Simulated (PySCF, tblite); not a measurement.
# C6H10F3OP: geometry, infrared bands and NMR shifts

Aim: predict the infrared bands and NMR shifts of C6H10F3OP (`CO[C@@H]1CC[C@H](C(F)(F)F)P1`).

Computed with tblite 0.8.0 and PySCF 2.14.0, with density-fitted response routines of our own, on a single molecule in the gas phase. Atoms count from 0, in the outputs and in this text.

## Step 1: The starting structure

21 atoms, charge 0, multiplicity 1; geometry from: force field or distance geometry start.

Bonds of the start (Å): C0–O1 1.43, O1–C2 1.41, C2–C3 1.54, C3–C4 1.53, C4–C5 1.54, C5–C6 1.51, C6–F7 1.34, C6–F8 1.36, C6–F9 1.36, C5–P10 1.89, P10–C2 1.89, C0–H11 1.09, C0–H12 1.09, C0–H13 1.09, C2–H14 1.10, C3–H15 1.11, C3–H16 1.09, C4–H17 1.10, C4–H18 1.10, C5–H19 1.09, P10–H20 1.41.

## Step 2: Geometry optimisation with GFN2-xTB

The job: settings as JSON, then the geometry in Å.

```
{"job": {"kind": "relax", "xc": "GFN2-xTB", "basis": "xTB"}, "charge": 0, "multiplicity": 1}
C      2.995600    -0.877800     0.254100
O      1.769600    -0.294100     0.714000
C      1.169900     0.553400    -0.241400
C      0.199000     1.492500     0.504700
C     -1.097200     0.706500     0.728300
C     -1.535500     0.221200    -0.667900
C     -2.600400    -0.852000    -0.593000
F     -2.996300    -1.240800    -1.815400
F     -2.173000    -1.955100     0.077300
F     -3.700700    -0.388800     0.060100
P      0.069100    -0.317100    -1.513000
H      2.808600    -1.497000    -0.627900
H      3.714900    -0.092600     0.040600
H      3.395400    -1.511600     1.044500
H      1.919000     1.172200    -0.746600
H      0.614800     1.797000     1.489400
H     -0.002200     2.393000    -0.071100
H     -0.928600    -0.138100     1.406200
H     -1.867100     1.348200     1.175100
H     -1.908900     1.074400    -1.234900
H      0.145100    -1.576400    -0.879900
```

Command:

```
$ OMP_NUM_THREADS=1 python probes_run.py task.json out
```

One launch serves the whole session: the jobs run in the order shown.

The program printed:

```text
step      E/eV     max force
  0   -1054.17636    1.009
  1   -1054.24775    0.418
  2   -1054.27355    0.287
  3   -1054.28240    0.245
  4   -1054.28928    0.186
  5   -1054.29413    0.162
  6   -1054.29863    0.135
  7   -1054.30138    0.118
  8   -1054.30332    0.095
  9   -1054.30479    0.089
 10   -1054.30621    0.091
 11   -1054.30771    0.098
 12   -1054.30927    0.107
 13   -1054.31072    0.106
 14   -1054.31185    0.072
 15   -1054.31264    0.066
 16   -1054.31324    0.073
 17   -1054.31379    0.072
 18   -1054.31435    0.069
 19   -1054.31492    0.066
 20   -1054.31548    0.062
 21   -1054.31607    0.060
 22   -1054.31671    0.087
 23   -1054.31739    0.083
 24   -1054.31807    0.063
 25   -1054.31876    0.068
 26   -1054.31953    0.061
 27   -1054.32038    0.094
 28   -1054.32119    0.090
 29   -1054.32188    0.057
 30   -1054.32248    0.057
 31   -1054.32308    0.062
 32   -1054.32370    0.076
 33   -1054.32425    0.060
 34   -1054.32469    0.044
 35   -1054.32507    0.045
 36   -1054.32544    0.040
 37   -1054.32580    0.043
 38   -1054.32613    0.032
 39   -1054.32642    0.036
 40   -1054.32668    0.033
 41   -1054.32690    0.035
 42   -1054.32707    0.028
 43   -1054.32721    0.029
 44   -1054.32734    0.025
 45   -1054.32746    0.028
 46   -1054.32757    0.023
 47   -1054.32768    0.023
 48   -1054.32779    0.023
 49   -1054.32791    0.031
 50   -1054.32802    0.030
 51   -1054.32812    0.025
 52   -1054.32820    0.025
 53   -1054.32829    0.024
 54   -1054.32837    0.027
 55   -1054.32847    0.025
 56   -1054.32857    0.024
 57   -1054.32867    0.025
 58   -1054.32874    0.025
 59   -1054.32881    0.024
 60   -1054.32887    0.018
 61   -1054.32895    0.023
 62   -1054.32903    0.023
 63   -1054.32912    0.023
 64   -1054.32922    0.022
 65   -1054.32934    0.023
 66   -1054.32944    0.029
 67   -1054.32954    0.029
 68   -1054.32962    0.021
 69   -1054.32968    0.015
 70   -1054.32973    0.015
 71   -1054.32976    0.014
 72   -1054.32979    0.013
 73   -1054.32982    0.012
 74   -1054.32985    0.011
 75   -1054.32988    0.013
 76   -1054.32990    0.016
 77   -1054.32993    0.013
 78   -1054.32995    0.010
```

Along the way: (not every step is listed)

```tsv
step	energy from step 0 (eV)	largest force (eV/Å)
0	0.0000	1.0088
1	-0.0714	0.4180
2	-0.0972	0.2867
3	-0.1060	0.2450
4	-0.1129	0.1861
5	-0.1178	0.1623
6	-0.1223	0.1354
7	-0.1250	0.1177
8	-0.1270	0.0952
14	-0.1355	0.0723
20	-0.1391	0.0617
26	-0.1432	0.0612
32	-0.1473	0.0764
38	-0.1498	0.0323
44	-0.1510	0.0245
50	-0.1517	0.0300
56	-0.1522	0.0237
62	-0.1527	0.0233
68	-0.1533	0.0214
73	-0.1535	0.0119
74	-0.1535	0.0107
75	-0.1535	0.0130
76	-0.1535	0.0157
77	-0.1536	0.0131
78	-0.1536	0.0100
```

Distances of close pairs at the start and the end, largest changes first:

```tsv
bond	before (Å)	after (Å)	change (Å)
C0–O1	1.434	1.402	-0.031
C3–H15	1.111	1.089	-0.023
C6–F8	1.360	1.341	-0.018
C2–P10	1.894	1.911	+0.017
C6–F9	1.361	1.345	-0.016
C4–C5	1.542	1.529	-0.013
C2–C3	1.543	1.532	-0.011
C0–H12	1.086	1.097	+0.011
```

The end geometry stands in the next job.

## Step 3: Infrared spectrum with GFN2-xTB

The job: settings as JSON, then the geometry in Å.

```
{"job": {"kind": "ir", "xc": "GFN2-xTB", "basis": "xTB"}, "charge": 0, "multiplicity": 1}
C      2.931187    -0.885252     0.156871
O      1.827616    -0.225862     0.716765
C      1.153987     0.611598    -0.188434
C      0.183326     1.507768     0.586667
C     -1.119349     0.738024     0.759518
C     -1.476180     0.227213    -0.636388
C     -2.534578    -0.847839    -0.626756
F     -2.762082    -1.345047    -1.853054
F     -2.215181    -1.892943     0.150948
F     -3.718603    -0.395198    -0.176376
P      0.114701    -0.423565    -1.412862
H      2.632885    -1.502423    -0.702318
H      3.692236    -0.169263    -0.176147
H      3.342237    -1.523432     0.936366
H      1.885686     1.216046    -0.747575
H      0.625790     1.763730     1.548125
H      0.002416     2.422902     0.020523
H     -0.953997    -0.107577     1.429963
H     -1.911896     1.364229     1.170182
H     -1.863288     1.040754    -1.262977
H      0.154168    -1.556918    -0.589863
```

The program printed:

```text
mode    cm-1     km/mol
  1      33.7      0.03
  2      44.4      0.11
  3     111.0      2.96
  4     138.9      2.12
  5     149.2      2.72
  6     190.0      0.36
  7     237.5      1.66
  8     253.3      0.43
  9     298.9      4.58
 10     339.2      5.56
 11     357.9     20.77
 12     407.2      1.38
 13     427.1      5.55
 14     484.6      2.61
 15     515.3      5.96
 16     558.6      1.93
 17     606.5     30.57
 18     686.0      3.13
 19     692.2      5.11
 20     819.9      2.61
 21     851.1     25.08
 22     882.6     21.54
 23     896.9      1.77
 24     957.9     30.20
 25     969.3     10.27
 26    1014.1     59.91
 27    1036.0    158.56
 28    1047.5    190.24
 29    1079.6     73.67
 30    1086.0     48.96
 31    1114.9     55.76
 32    1128.9     28.81
 33    1135.6     22.00
 34    1159.4     34.58
 35    1182.9    138.81
 36    1187.0     39.53
 37    1213.0     22.97
 38    1229.1     25.09
 39    1262.6     67.44
 40    1307.9      9.02
 41    1316.9     11.30
 42    1326.4      5.11
 43    1406.6      0.18
 44    1453.9      4.51
 45    1463.0      6.80
 46    1472.2      3.35
 47    1482.8      2.28
 48    2270.4    111.14
 49    2836.7     45.99
 50    2879.2     53.58
 51    2917.7     29.62
 52    2918.5     22.10
 53    2982.1      9.50
 54    2994.9     37.60
 55    2997.1     18.35
 56    3016.2     18.41
 57    3031.0     13.21
```

The strongest bands and the atoms that carry them (share of the mass-weighted mode):

```tsv
cm⁻¹	km/mol	atoms
1014	59.9	C6 17 %, H19 14 %
1036	158.6	C6 39 %
1048	190.2	C6 61 %, F7 12 %
1080	73.7	H15 18 %, C6 14 %, C3 11 %
1115	55.8	O1 20 %, H14 15 %, C0 14 %, C2 11 %
1183	138.8	C6 49 %, H19 25 %
1263	67.4	H19 33 %, C5 17 %, H18 14 %
2270	111.1	H20 97 %
```

## Step 4: Shielding tensors: PBE0/pcSseg-1

The job, as its differences from that of step 3:

```diff
@@ -1,2 +1,2 @@
-{"job": {"kind": "ir", "xc": "GFN2-xTB", "basis": "xTB"}, "charge": 0, "multiplicity": 1}
+{"job": {"kind": "nmr", "xc": "PBE0", "basis": "pcSseg-1"}, "charge": 0, "multiplicity": 1}
 C      2.931187    -0.885252     0.156871
```

Level: GIAO PBE0/pcSseg-1 NMR shielding, non-relativistic, gas phase.

The program printed:

```text
coarse grid: 18688 points
cycle   1  E = -949.6504436158  dE =  1.658e+00  |g| = 1.002e+00  |ddm| = 4.096e+00
cycle   2  E = -949.4624571688  dE =  1.880e-01  |g| = 1.495e+00  |ddm| = 1.531e+00
cycle   3  E = -949.8235273925  dE = -3.611e-01  |g| = 9.339e-02  |ddm| = 1.018e+00
cycle   4  E = -949.8246225215  dE = -1.095e-03  |g| = 6.103e-02  |ddm| = 1.334e-01
cycle   5  E = -949.8253966244  dE = -7.741e-04  |g| = 8.707e-03  |ddm| = 5.836e-02
cycle   6  E = -949.8254091466  dE = -1.252e-05  |g| = 3.072e-03  |ddm| = 9.904e-03
cycle   7  E = -949.8254108055  dE = -1.659e-06  |g| = 6.686e-04  |ddm| = 2.958e-03
final grid: 178920 points
cycle   8  E = -949.9216674320  dE = -6.333e-05  |g| = 1.269e-02  |ddm| = 3.935e-02
cycle   9  E = -949.9216359649  dE =  3.147e-05  |g| = 1.816e-02  |ddm| = 2.305e-02
cycle  10  E = -949.9217006082  dE = -6.464e-05  |g| = 1.299e-03  |ddm| = 1.392e-02
cycle  11  E = -949.9217009682  dE = -3.601e-07  |g| = 2.902e-04  |ddm| = 1.489e-03
cycle  12  E = -949.9217009841  dE = -1.586e-08  |g| = 1.243e-04  |ddm| = 4.405e-04
cycle  13  E = -949.9217009871  dE = -2.995e-09  |g| = 2.825e-05  |ddm| = 1.454e-04
cycle  14  E = -949.9217009872  dE = -1.589e-10  |g| = 5.831e-06  |ddm| = 2.571e-05
converged SCF energy = -949.9217009872

GIAO shielding tensors (ppm)
atom      isotropic    diamagn.    paramagn.     s11        s22        s33       span
  0 C      126.664     244.252    -117.588     94.823    102.863    182.306     87.483
  1 O      263.741     399.231    -135.490    194.939    264.140    332.145    137.206
  2 C       99.138     252.580    -153.441     70.387     92.101    134.928     64.542
  3 C      144.751     247.783    -103.031    117.444    153.151    163.659     46.214
  4 C      153.963     249.033     -95.070    127.776    160.605    173.508     45.732
  5 C      137.850     257.687    -119.838    107.535    140.986    165.028     57.493
  6 C       50.678     244.463    -193.785     43.584     48.911     59.540     15.955
  7 F      243.316     472.265    -228.949    154.063    240.541    335.344    181.280
  8 F      269.641     476.224    -206.583    184.648    280.433    343.842    159.195
  9 F      248.796     471.039    -222.243    156.781    247.976    341.631    184.850
 10 P      360.096     967.253    -607.158    294.938    323.533    461.816    166.878
 11 H       28.506      29.731      -1.225     23.759     27.571     34.187     10.429
 12 H       28.417      28.146       0.271     24.440     25.802     35.007     10.567
 13 H       27.934      28.206      -0.272     23.735     25.077     34.991     11.257
 14 H       27.638      33.005      -5.367     25.057     26.630     31.228      6.171
 15 H       29.369      30.593      -1.224     24.470     27.371     36.265     11.795
 16 H       30.118      31.342      -1.223     25.078     28.203     37.074     11.996
 17 H       29.523      31.711      -2.188     25.577     29.278     33.715      8.138
 18 H       29.555      30.578      -1.023     23.569     28.152     36.945     13.376
 19 H       29.109      31.853      -2.744     26.214     27.080     34.032      7.818
 20 H       28.146      30.908      -2.762     23.231     29.924     31.283      8.052
```

Run time: 66 s. Hardware: 1 thread of Arm Neoverse V1, shared host; peak memory 1.1 GiB.

The references, computed at this level on geometries of the same kind, shield at (ppm): ¹H TMS 31.72, ¹³C TMS 186.9, ¹⁹F CFCl3 170.9, ¹⁷O H2O 336.1, ³¹P H3PO4 318.4. Their shielding less the atom's gives the shift. The references are single molecules in the gas phase, so shifts against H2O, NH3, PH3, H3PO4 or CFCl3 are not on the usual liquid scales and can be off by tens of ppm. Atoms listed in one row are averaged.

```tsv
atoms	environment	σ (ppm)	δ (ppm)	δ scaled to CDCl3
C6	CF3 carbon	50.7	136.2	131.1
C2	sp3 CH bonded to O and P	99.1	87.8	83.8
C0	methyl carbon bonded to O	126.7	60.3	56.9
C5	sp3 CH bonded to P	137.8	49.1	46.0
C3	sp3 CH2 in a ring	144.8	42.2	39.2
C4	sp3 CH2 in a ring	154.0	33.0	30.3
H14	hydrogen on an sp3 CH bonded to O and P	27.64	4.08	3.95
H20	hydrogen on a phosphorus bonded to 2 C, in a 5-membered ring	28.15	3.57	–
H11, H12, H13	hydrogen on a methyl carbon bonded to O	28.29	3.43	3.34
H19	hydrogen on an sp3 CH bonded to P	29.11	2.61	2.56
H15	hydrogen on an sp3 CH2 in a ring	29.37	2.35	2.32
H17	hydrogen on an sp3 CH2 in a ring	29.52	2.19	2.17
H18	hydrogen on an sp3 CH2 in a ring	29.56	2.16	2.14
H16	hydrogen on an sp3 CH2 in a ring	30.12	1.60	1.61
O1	ether oxygen	263.7	72.3	–
F7, F8, F9	fluorine of a CF3 group	253.9	-83.0	–
P10	phosphorus bonded to 2 C, H, in a 5-membered ring	360.1	-41.7	–
```

The scaled column applies a straight-line fit of computed shieldings to shifts measured in CDCl3, and one for carbons that bear F (root-mean-square error 0.16 ppm for H, 1.9 ppm for C).

The run also stored atomic charges by several schemes (e):

```tsv
atoms	Mulliken	IAO	Hirshfeld	ESP fit
C0	-0.03	-0.20	-0.04	-0.38
O1	-0.49	-0.38	-0.13	-0.36
C2	-0.21	-0.06	0.01	0.56
C3	-0.13	-0.26	-0.07	-0.41
C4	-0.15	-0.26	-0.08	0.16
C5	-0.63	-0.32	-0.09	-0.19
C6	0.87	0.81	0.26	0.46
F7, F8, F9	-0.27	-0.29	-0.09	-0.17
P10	0.33	0.26	0.08	-0.40
```

Mayer bond orders: C0–O1 0.93, O1–C2 0.90, C2–C3 1.00, C3–C4 1.03, C4–C5 0.96, C5–C6 0.99, C6–F7 1.00, C6–F8 0.99, C6–F9 0.99, C5–P10 0.92, P10–C2 0.91.

Ring of atoms C2, C3, C4, C5, P10: NICS(0) -5.7, NICS(1) -4.3, NICS(1)zz -2.3 ppm (means of both faces).

The two faces differ (NICS(1)zz -4.9 and 0.3 ppm).

## Step 5: Outcome

| quantity | value |
| --- | --- |
| strongest single infrared mode (GFN2-xTB) | 1048 cm⁻¹, 190 km/mol |
| zero-point energy (GFN2-xTB) | 97.0 kcal/mol |
| ¹³C shifts against TMS (PBE0/pcSseg-1) | 136.2, 87.8, 60.3, 49.1, 42.2, 33.0 ppm |
| ¹H shifts against TMS (PBE0/pcSseg-1, means over atoms taken as alike) | 4.08, 3.57, 3.43, 2.61, 2.35, 2.19, 2.16, 1.60 ppm |
| ¹⁷O shifts against H2O (PBE0/pcSseg-1) | 72.3 ppm |
| ¹⁹F shifts against CFCl3 (PBE0/pcSseg-1, means over atoms taken as alike) | -83.0 ppm |
| ³¹P shifts against H3PO4 (PBE0/pcSseg-1) | -41.7 ppm |

Relaxing lowered the energy by 0.154 eV in 78 steps; the close pair that moved most is C0–O1, from 1.434 to 1.402 Å. All 57 modes are real, so the xTB geometry is a minimum. The strongest single mode, at 1048 cm⁻¹, moves mainly C6. Unscaled tight-binding wavenumbers are off by several per cent, some by more. Its intensities can rank the bands wrongly. H14 (hydrogen on an sp3 CH bonded to O and P) lies farthest downfield among hydrogen, at 4.08 ppm; its carbon carries O, which withdraws density.
